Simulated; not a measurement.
# CH6AlClSi: rigid scan of one bond length from a Python script

How does the energy of CH6AlClSi change as one bond is stretched? A script is to give a rigid scan of one bond length; the system is CH6AlClSi.

Program: the Python package of the program. Level of theory: PBE0/def2-SVP. These are calculated values, not measurements.

## (1) Starting point

Bond lengths: Al1–C2 1.932 Å, C2–Si3 1.841 Å, C2–Cl4 1.716 Å, Al1–H5 1.657 Å, Al1–H6 1.617 Å, C2–H7 1.125 Å, Si3–H8 1.490 Å, Si3–H9 1.492 Å, Si3–H10 1.500 Å. Angles (14 of 15 angles, heavy atoms first): Al1–C2–Si3 108.6°, Al1–C2–Cl4 111.8°, Si3–C2–Cl4 108.7°, Al1–C2–H7 109.5°, Si3–C2–H7 108.7°, Cl4–C2–H7 109.4°, C2–Al1–H5 120.0°, C2–Al1–H6 123.5°, C2–Si3–H8 110.4°, C2–Si3–H9 112.5°, C2–Si3–H10 110.8°, H5–Al1–H6 116.5°, H8–Si3–H9 110.4°, H8–Si3–H10 105.7°.

No structure file is read: the coordinates are typed or built in the script.

## (2) The code

The input, ch6alclsi_scan.py:

```python
"""Stretching a bond of CH6AlClSi, the rest held rigid."""

import dft as az
import matplotlib.pyplot as plt
import numpy as np


def main() -> None:
    molecule = (
        az.Crystal.molecule()
        .atom("Al", [-0.908, 1.3375, -0.5701])
        .atom("C", [-0.0671, -0.3971, -0.6948])
        .atom("Si", [0.838, -0.7261, 0.8741])
        .atom("Cl", [-1.2164, -1.6471, -0.939])
        .atom("H", [-1.8284, 1.9047, -1.8263])
        .atom("H", [-0.8038, 2.2873, 0.7345])
        .atom("H", [0.671, -0.396, -1.5443])
        .atom("H", [1.5671, -2.0224, 0.7922])
        .atom("H", [-0.0598, -0.7085, 2.0657])
        .atom("H", [1.8905, 0.3165, 1.1109])
    )

    symbols = [site.symbol for site in molecule.cartesian_sites]
    start = np.array([site.position_ang for site in molecule.cartesian_sites])
    axis = (start[5] - start[0]) / np.linalg.norm(start[5] - start[0])
    moving = [5]
    lengths, energies = [1.37, 1.49, 1.62, 1.78, 2.02, 2.43, 2.91, 3.56], []
    for length in lengths:
        xyz = start.copy()
        xyz[moving] += (length - np.linalg.norm(start[5] - start[0])) * axis
        point = az.Crystal.molecule()
        for symbol, place in zip(symbols, xyz):
            point = point.atom(symbol, place.tolist())
        setup = point.calculation().basis(gaussian="def2-SVP").functional("pbe0")
        rep = setup.run(threads=1, pin="off").report
        energies.append(rep["free_energy_ev"])
        print(f"r = {length:6.3f} A  E = {energies[-1]:.5f} eV  <S^2> = {abs(rep['mean_field']['state']['spin_squared']):.3f}")

    print("energy above the lowest point (eV):", [round(e - min(energies), 3) for e in energies])
    plt.figure(figsize=(4.5, 3))
    plt.plot(lengths, np.array(energies) - min(energies), "o-")
    plt.xlabel("bond length (A)")
    plt.ylabel("E - E(min) (eV)")
    plt.tight_layout()
    plt.savefig("scan.png", dpi=100)


if __name__ == "__main__":
    main()
```

## (3) The input behind the calls

The package turns the script's settings into the engine's input (first run):

```yaml
crystal:
  periodic: [false, false, false]
  atoms:
    - { symbol: Al, position_ang: [-0.908, 1.3375, -0.5701] }
    - { symbol: C, position_ang: [-0.0671, -0.3971, -0.6948] }
    - { symbol: Si, position_ang: [0.838, -0.7261, 0.8741] }
    - { symbol: Cl, position_ang: [-1.2164, -1.6471, -0.939] }
    - { symbol: H, position_ang: [-1.8284, 1.9047, -1.8263] }
    - { symbol: H, position_ang: [-0.8197213145628248, 2.142174620232524, 0.5351626969418302] }
    - { symbol: H, position_ang: [0.671, -0.396, -1.5443] }
    - { symbol: H, position_ang: [1.5671, -2.0224, 0.7922] }
    - { symbol: H, position_ang: [-0.0598, -0.7085, 2.0657] }
    - { symbol: H, position_ang: [1.8905, 0.3165, 1.1109] }
basis:
  gaussian:
    orbitals: def2-SVP
hamiltonian:
  xc: pbe0
```

## (4) Running it

Command:

```bash
python ch6alclsi_scan.py
```

The log of the run:

```text
r =  1.370 A  E = -28109.30112 eV  <S^2> = 0.000
r =  1.490 A  E = -28109.66287 eV  <S^2> = 0.000
r =  1.620 A  E = -28109.73266 eV  <S^2> = 0.000
r =  1.780 A  E = -28109.54627 eV  <S^2> = 0.000
r =  2.020 A  E = -28108.99401 eV  <S^2> = 0.000
r =  2.430 A  E = -28107.86498 eV  <S^2> = 0.000
r =  2.910 A  E = -28106.70337 eV  <S^2> = 0.000
r =  3.560 A  E = -28105.58245 eV  <S^2> = 0.000
energy above the lowest point (eV): [0.432, 0.07, 0.0, 0.186, 0.739, 1.868, 3.029, 4.15]
```

It took 27 s on 1 thread of Arm Neoverse V2, shared host; peak memory 0.3 GiB.

## (5) What changed from run to run

The engine's inputs for some of the other runs:

Run 2, against run 1:

```diff
@@ -9 +9 @@
-    - { symbol: H, position_ang: [-0.8197213145628248, 2.142174620232524, 0.5351626969418302] }
+    - { symbol: H, position_ang: [-0.8119888749624883, 2.212657068720044, 0.6319740280608225] }
```

Run 4, against run 1:

```diff
@@ -9 +9 @@
-    - { symbol: H, position_ang: [-0.8197213145628248, 2.142174620232524, 0.5351626969418302] }
+    - { symbol: H, position_ang: [-0.7933021459283417, 2.3829896525648846, 0.8659347449317208] }
```

Run 8, against run 1:

```diff
@@ -9 +9 @@
-    - { symbol: H, position_ang: [-0.8197213145628248, 2.142174620232524, 0.5351626969418302] }
+    - { symbol: H, position_ang: [-0.6786042918566835, 3.4284793051297697, 2.301969489863442] }
```

## (6) Run by run

One row for each of the 8 runs:

```csv
run,distance (Å),energy from run 3 (eV),SCF cycles,CPU time (s)
1,1.37,0.4315,16,3.2
2,1.49,0.0698,16,3.1
3,1.62,0.0000,16,3.1
4,1.78,0.1864,16,3.1
5,2.02,0.7387,16,3.1
6,2.43,1.8677,17,3.4
7,2.91,3.0293,18,3.6
8,3.56,4.1502,19,3.5
```

## (7) Outcome

| quantity | value |
| --- | --- |
| runs compared | 8 |
| range of energy | 4.150 eV |
| lowest point, distance (Å) | 1.62 |

The lowest point, at 1.62, lies inside the range. The ends stand 0.432 and 4.15 eV above it. The distance scanned is the script's pair 0, 5. The rest of the molecule is held rigid at a force-field or estimated start geometry, and the basis set is modest; single-reference methods fail as a bond breaks. The orbitals are restricted, so S² is zero by construction. Toward dissociation an unrestricted state lies under the restricted one, by 1 to 2 eV or more.
